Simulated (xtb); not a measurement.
# CH5FOSi (SMILES CO[SiH2]F): a chain of runs

Aim: a structure relaxation (singlet CH5FOSi, GFN2-xTB), then a structure relaxation (doublet AlH2O, GFN2-xTB), then a structure relaxation (doublet CH7AlFO2Si, GFN2-xTB) of CH5FOSi and its partners. 

The results are computed with xtb 6.7.1 later snapshot.

## 1. The structure to begin with

The species is CH5FOSi (9 atoms), meant as a singlet with charge 0. SMILES: `CO[SiH2]F`. The shape is that of a PBE0-D4/def2-TZVP optimisation. This is one conformer, not always the lowest. The run starts from this shape.

Bond lengths: C1–O2 1.412 Å, O2–Si3 1.623 Å, Si3–F4 1.598 Å, C1–H5 1.094 Å, C1–H6 1.091 Å, C1–H7 1.096 Å, Si3–H8 1.474 Å, Si3–H9 1.483 Å. Some angles: C1–O2–Si3 125.2°, O2–Si3–F4 111.1°, O2–C1–H5 110.6°, O2–C1–H6 108.3°, O2–C1–H7 111.7°, O2–Si3–H8 106.8°, O2–Si3–H9 110.6°, F4–Si3–H8 108.2°, F4–Si3–H9 105.9°, H5–C1–H6 108.8°.

## 2. A geometry optimisation at GFN2-xTB (run 1)

File mol.xyz:

```xyz
9
start
C     -0.28020     1.15070    -0.68840
O     -0.74360    -0.06420    -0.13800
Si     0.16890    -1.12770     0.67990
F      1.20200    -1.86520    -0.29010
H      0.18960     0.97900    -1.66080
H     -1.13590     1.81360    -0.82300
H      0.44340     1.64350    -0.02900
H     -0.74820    -2.14170     1.23190
H      0.99240    -0.43420     1.70030
```

Launch:

```sh
$ xtb mol.xyz --opt tight --gfn 2 --uhf 0 > xtb.out
```

The log of the run:

```text
* xtb version 6.7.1
[...]
          :  # basis functions                  27          :
[...]
          :  # electrons                        26          :
[...]
          :  Hamiltonian                  GFN2-xTB          :
[...]
          :  net charge                          0          :
          :  unpaired electrons                  0          :
[...]
   *** convergence criteria satisfied after 11 iterations ***
[...]
   *** GEOMETRY OPTIMIZATION CONVERGED AFTER 19 ITERATIONS ***
[...]
   *** convergence criteria satisfied after 3 iterations ***
[...]
         ::                     SUMMARY                     ::
         :::::::::::::::::::::::::::::::::::::::::::::::::::::
         :: total energy             -15.331202478492 Eh    ::
         :: gradient norm              0.000312880454 Eh/a0 ::
         :: HOMO-LUMO gap              6.739684967652 eV    ::
         ::.................................................::
         :: SCC energy               -15.436881600733 Eh    ::
         :: -> isotropic ES            0.044946637352 Eh    ::
         :: -> anisotropic ES          0.001606465950 Eh    ::
         :: -> anisotropic XC         -0.000457624909 Eh    ::
         :: -> dispersion             -0.003957794768 Eh    ::
         :: repulsion energy           0.105679122242 Eh    ::
         :: add. restraining           0.000000000000 Eh    ::
         :: total charge               0.000000000000 e     ::
         :::::::::::::::::::::::::::::::::::::::::::::::::::::
[...]
        13        2.0000           -0.4260717             -11.5940 (HOMO)
        14                         -0.1783929              -4.8543 (LUMO)
[...]
     #   Z          covCN         q      C6AA      α(0)
     1   6          3.672     0.041    20.114     6.428
     2   8          1.621    -0.352    19.957     6.030
     3  14          3.367     0.580   108.159    20.657
     4   9          0.705    -0.281    12.116     4.110
     5   1          0.924     0.043     2.406     2.426
     6   1          0.924     0.055     2.255     2.348
     7   1          0.924     0.038     2.470     2.458
     8   1          0.923    -0.060     4.351     3.262
     9   1          0.921    -0.065     4.485     3.312
[...]
          | TOTAL ENERGY              -15.331202478492 Eh   |
          | GRADIENT NORM               0.000312880454 Eh/α |
          | HOMO-LUMO GAP               6.739684967652 eV   |
           -------------------------------------------------
[...]
```

Standard error:

```text
normal termination of xtb
```

It also wrote xtbopt.xyz:

```text
9
 energy: -15.331202478492 gnorm: 0.000312880454 xtb: 6.7.1
C           -0.29553776311551        1.17593034033111       -0.67577793531562
O           -0.66271956794159        0.03723698856012        0.04903824237098
Si           0.20507589306697       -1.12871576192169        0.73617484679501
F            1.10150761482314       -1.87089342784893       -0.37930327517069
H            0.35499010810454        0.91201377437674       -1.51227196442958
H           -1.20710407541340        1.63666787153692       -1.05858550148983
H            0.22594877878828        1.88938399608512       -0.03317098017474
H           -0.83517236637967       -2.03135068509682        1.16699929324961
H            1.20141137806726       -0.66647309602259        1.68969727416484
```

It took 0.058 s on 1 thread of Arm Neoverse V2, shared host.

Steps, from the record of the run:

```csv
step,energy from the first frame kept (eV)
0,0.0000
1,-0.0447
2,-0.0607
3,-0.0670
4,-0.0700
5,-0.0713
6,-0.0721
7,-0.0729
8,-0.0736
9,-0.0746
10,-0.0754
11,-0.0757
12,-0.0760
13,-0.0762
14,-0.0763
15,-0.0765
16,-0.0765
17,-0.0766
18,-0.0766
```

After the run. Bond lengths: C1–O2 1.399 Å, O2–Si3 1.608 Å, Si3–F4 1.612 Å, C1–H5 1.092 Å, C1–H6 1.091 Å, C1–H7 1.093 Å, Si3–H8 1.443 Å, Si3–H9 1.454 Å. Some angles: C1–O2–Si3 132.1°, O2–Si3–F4 109.8°, O2–C1–H5 110.9°, O2–C1–H6 107.8°, O2–C1–H7 110.6°, O2–Si3–H8 101.1°, O2–Si3–H9 114.8°, F4–Si3–H8 108.6°, F4–Si3–H9 102.7°, H5–C1–H6 109.3°.

## 3. AlH2O: a geometry optimisation at GFN2-xTB (run 2)

File xcontrol:

```
$chrg 0
$spin 1
$end
```

File input.xyz:

```xyz
4

O      0.06260    -0.85630     1.40140
Al     0.01130     0.02990    -0.08040
H     -1.14960    -0.36080    -1.07600
H      1.13110     1.12680    -0.26530
```

Launch:

```sh
$ xtb input.xyz -I xcontrol --gfn2 -o tight | tee out.txt
```

The log of the run:

```text
* xtb version 6.7.1
[...]
          :  # basis functions                  16          :
[...]
          :  # electrons                        11          :
[...]
          :  Hamiltonian                  GFN2-xTB          :
[...]
          :  net charge                          0          :
          :  unpaired electrons                  1          :
[...]
   *** convergence criteria satisfied after 23 iterations ***
[...]
   *** GEOMETRY OPTIMIZATION CONVERGED AFTER 9 ITERATIONS ***
[...]
   *** convergence criteria satisfied after 3 iterations ***
[...]
         ::                     SUMMARY                     ::
         :::::::::::::::::::::::::::::::::::::::::::::::::::::
         :: total energy              -6.118489772794 Eh    ::
         :: gradient norm              0.000113314337 Eh/a0 ::
         :: HOMO-LUMO gap              5.257639397646 eV    ::
         ::.................................................::
         :: SCC energy                -6.152495408541 Eh    ::
         :: -> isotropic ES            0.050644541700 Eh    ::
         :: -> anisotropic ES          0.008112632471 Eh    ::
         :: -> anisotropic XC         -0.011082199658 Eh    ::
         :: -> dispersion             -0.000804982625 Eh    ::
         :: repulsion energy           0.034005635746 Eh    ::
         :: add. restraining           0.000000000000 Eh    ::
         :: total charge               0.000000000000 e     ::
         :::::::::::::::::::::::::::::::::::::::::::::::::::::
[...]
         6        1.0007           -0.4264021             -11.6030 (HOMO)
         7                         -0.2331874              -6.3454 (LUMO)
[...]
     #   Z          covCN         q      C6AA      α(0)
     1   8          0.735    -0.370    21.145     6.162
     2  13          2.472     0.321    97.566    20.367
     3   1          0.868     0.025     2.679     2.563
     4   1          0.868     0.025     2.679     2.563
[...]
molecular dipole:
                 x           y           z       tot (Debye)
 q only:       -0.037       0.629      -1.051
   full:       -0.045       0.766      -1.279       3.791
molecular quadrupole (traceless):
[...]
          | TOTAL ENERGY               -6.118489772794 Eh   |
          | GRADIENT NORM               0.000113314337 Eh/α |
          | HOMO-LUMO GAP               5.257639397646 eV   |
           -------------------------------------------------
[...]
```

Standard error:

```text
normal termination of xtb
```

Run time: 0.025 s. Hardware: 1 thread of Arm Neoverse V2, shared host.

Steps, from the record of the run:

```csv
step,energy from the first frame kept (eV)
0,0.0000
1,-0.3344
2,-0.4947
3,-0.5239
4,-0.4904
5,-0.5319
6,-0.5369
7,-0.5392
8,-0.5392
```

After the run. Bond lengths: O1–Al2 1.597 Å, Al2–H3 1.595 Å, Al2–H4 1.595 Å. Angles: O1–Al2–H3 136.6°, O1–Al2–H4 136.6°, H3–Al2–H4 86.9°.

## 4. CH7AlFO2Si: a geometry optimisation at GFN2-xTB (run 3)

File .CHRG:

```
0
```

File .UHF:

```
1
```

File mol.xyz:

```xyz
13

C     -0.290020     1.155830    -0.686490
O     -0.753420    -0.059070    -0.136090
Si     0.159080    -1.122570     0.681810
F      1.192180    -1.860070    -0.288190
H      0.179780     0.984130    -1.658890
H     -1.145720     1.818730    -0.821090
H      0.433580     1.648630    -0.027090
H     -0.758020    -2.136570     1.233810
H      0.982580    -0.429070     1.702210
O     -3.617820    -1.430850     5.088470
Al    -2.323650    -1.507350     3.946990
H     -0.952020    -0.885020     4.419110
H     -2.664050    -2.190830     2.565570
```

Launch:

```sh
$ xtb mol.xyz -o tight --gfn 2 > run.log 2> xtb.err
```

The log of the run:

```text
* xtb version 6.7.1
[...]
          :  # basis functions                  43          :
[...]
          :  # electrons                        37          :
[...]
          :  Hamiltonian                  GFN2-xTB          :
[...]
          :  net charge                          0          :
          :  unpaired electrons                  1          :
[...]
   *** convergence criteria satisfied after 22 iterations ***
[...]
   *** GEOMETRY OPTIMIZATION CONVERGED AFTER 60 ITERATIONS ***
[...]
   *** convergence criteria satisfied after 3 iterations ***
[...]
         ::                     SUMMARY                     ::
         :::::::::::::::::::::::::::::::::::::::::::::::::::::
         :: total energy             -21.488270415179 Eh    ::
         :: gradient norm              0.000418163964 Eh/a0 ::
         :: HOMO-LUMO gap              4.286472820656 eV    ::
         ::.................................................::
         :: SCC energy               -21.620811193986 Eh    ::
         :: -> isotropic ES            0.105703958094 Eh    ::
         :: -> anisotropic ES          0.006833219194 Eh    ::
         :: -> anisotropic XC         -0.008717232678 Eh    ::
         :: -> dispersion             -0.007984252493 Eh    ::
         :: repulsion energy           0.132540778806 Eh    ::
         :: add. restraining           0.000000000000 Eh    ::
         :: total charge               0.000000000000 e     ::
         :::::::::::::::::::::::::::::::::::::::::::::::::::::
[...]
        19        1.0331           -0.3896754             -10.6036 (HOMO)
        20                         -0.2321504              -6.3171 (LUMO)
[...]
molecular dipole:
                 x           y           z       tot (Debye)
 q only:        1.872      -0.735      -0.623
   full:        1.841      -0.727      -0.595       5.254
molecular quadrupole (traceless):
[...]
          | TOTAL ENERGY              -21.488270415179 Eh   |
          | GRADIENT NORM               0.000418163964 Eh/α |
          | HOMO-LUMO GAP               4.286472820656 eV   |
           -------------------------------------------------
[...]
```

Standard error:

```text
normal termination of xtb
```

It also wrote xtbopt.xyz:

```text
13
 energy: -21.488270415179 gnorm: 0.000418163964 xtb: 6.7.1
C           -0.85605140586080        0.80767386622054        0.41614895742908
O           -0.71243276082762       -0.39038250679985        1.17154775356747
Si           0.57321520975875       -1.38667623185047        0.88022803233152
F            0.65017634825384       -1.48862236268865       -0.71915142866696
H           -0.95379013397385        0.57459233955224       -0.64430324716118
H           -1.75622314614652        1.30289199337819        0.77405253080841
H            0.00507067944319        1.45954809793496        0.56680583283839
H            0.20624565291020       -2.68147469538471        1.39738615123611
H            1.79527985998586       -0.70967618175164        1.27560819580094
O           -3.00935155792217        0.62488415796951        2.64443118695032
Al          -2.10045110713841       -0.70990918545241        2.61001642423913
H           -0.96191123100619       -1.24804329063985        3.60111844459166
H           -2.43729640777024       -2.16888599971659        2.04624116680658
```

Wall time 0.37 s (1 thread of Arm Neoverse V2, shared host).

Step by step:

```csv
step,energy from the first frame kept (eV)
0,0.0000
3,-0.4061
6,-0.5530
9,-0.5673
12,-0.5720
15,-0.5765
18,-0.5818
21,-0.5837
24,-0.5942
27,-0.6049
30,-0.6719
33,-0.7484
36,-1.1385
39,-1.0932
42,-1.4298
45,-1.4712
48,-1.4868
51,-1.4999
54,-1.5073
57,-1.5082
59,-1.5083
```

After the run. Bond lengths: C1–O2 1.424 Å, O2–Si3 1.652 Å, Si3–F4 1.604 Å, O2–Al11 2.024 Å, O10–Al11 1.615 Å, C1–H5 1.090 Å, C1–H6 1.088 Å, C1–H7 1.090 Å, Si3–H8 1.442 Å, Si3–H9 1.452 Å, Al11–H12 1.603 Å, Al11–H13 1.600 Å. Some angles: C1–O2–Si3 119.5°, C1–O2–Al11 116.2°, Si3–O2–Al11 124.3°, O2–Si3–F4 104.6°, O2–Al11–O10 105.7°, O2–C1–H5 110.2°, O2–C1–H6 107.0°, O2–C1–H7 110.5°, O2–Si3–H8 106.3°, O2–Si3–H9 109.0°.

## 5. Summary of results

```
                                       quantity          value
       run 1, GFN2-xTB: total energy at the end   -15.33120 Eh
                 run 1, GFN2-xTB: dipole moment         1.90 D
                   run 1, GFN2-xTB: HOMO energy      -11.59 eV
                   run 1, GFN2-xTB: LUMO energy       -4.85 eV
                 run 1, GFN2-xTB: HOMO–LUMO gap        6.74 eV
             run 1, GFN2-xTB: dispersion energy  -10.39 kJ/mol
run 1, GFN2-xTB: mean polarisability (D4 model)     51.0 bohr³
                 AlH2O: total energy at the end    -6.11849 Eh
                           AlH2O: dipole moment         3.79 D
             AlH2O: HOMO energy (partly filled)      -11.60 eV
                             AlH2O: LUMO energy       -6.35 eV
                       AlH2O: dispersion energy   -2.11 kJ/mol
          AlH2O: mean polarisability (D4 model)     31.7 bohr³
            CH7AlFO2Si: total energy at the end   -21.48827 Eh
                      CH7AlFO2Si: dipole moment         5.25 D
        CH7AlFO2Si: HOMO energy (partly filled)      -10.60 eV
                        CH7AlFO2Si: LUMO energy       -6.32 eV
                  CH7AlFO2Si: dispersion energy  -20.96 kJ/mol
     CH7AlFO2Si: mean polarisability (D4 model)     80.7 bohr³
```

What this shows: The optimisation (run 1, GFN2-xTB) took 19 steps and changed the energy by -0.077 eV. The optimisation (AlH2O) took 9 steps and changed the energy by -0.539 eV. Mulliken charges (AlH2O) run from -0.37 on O1 to +0.32 on Al2. The optimisation (CH7AlFO2Si) took 60 steps and changed the energy by -1.508 eV. Mulliken charges (CH7AlFO2Si) run from -0.45 on O10 to +0.63 on Si3.
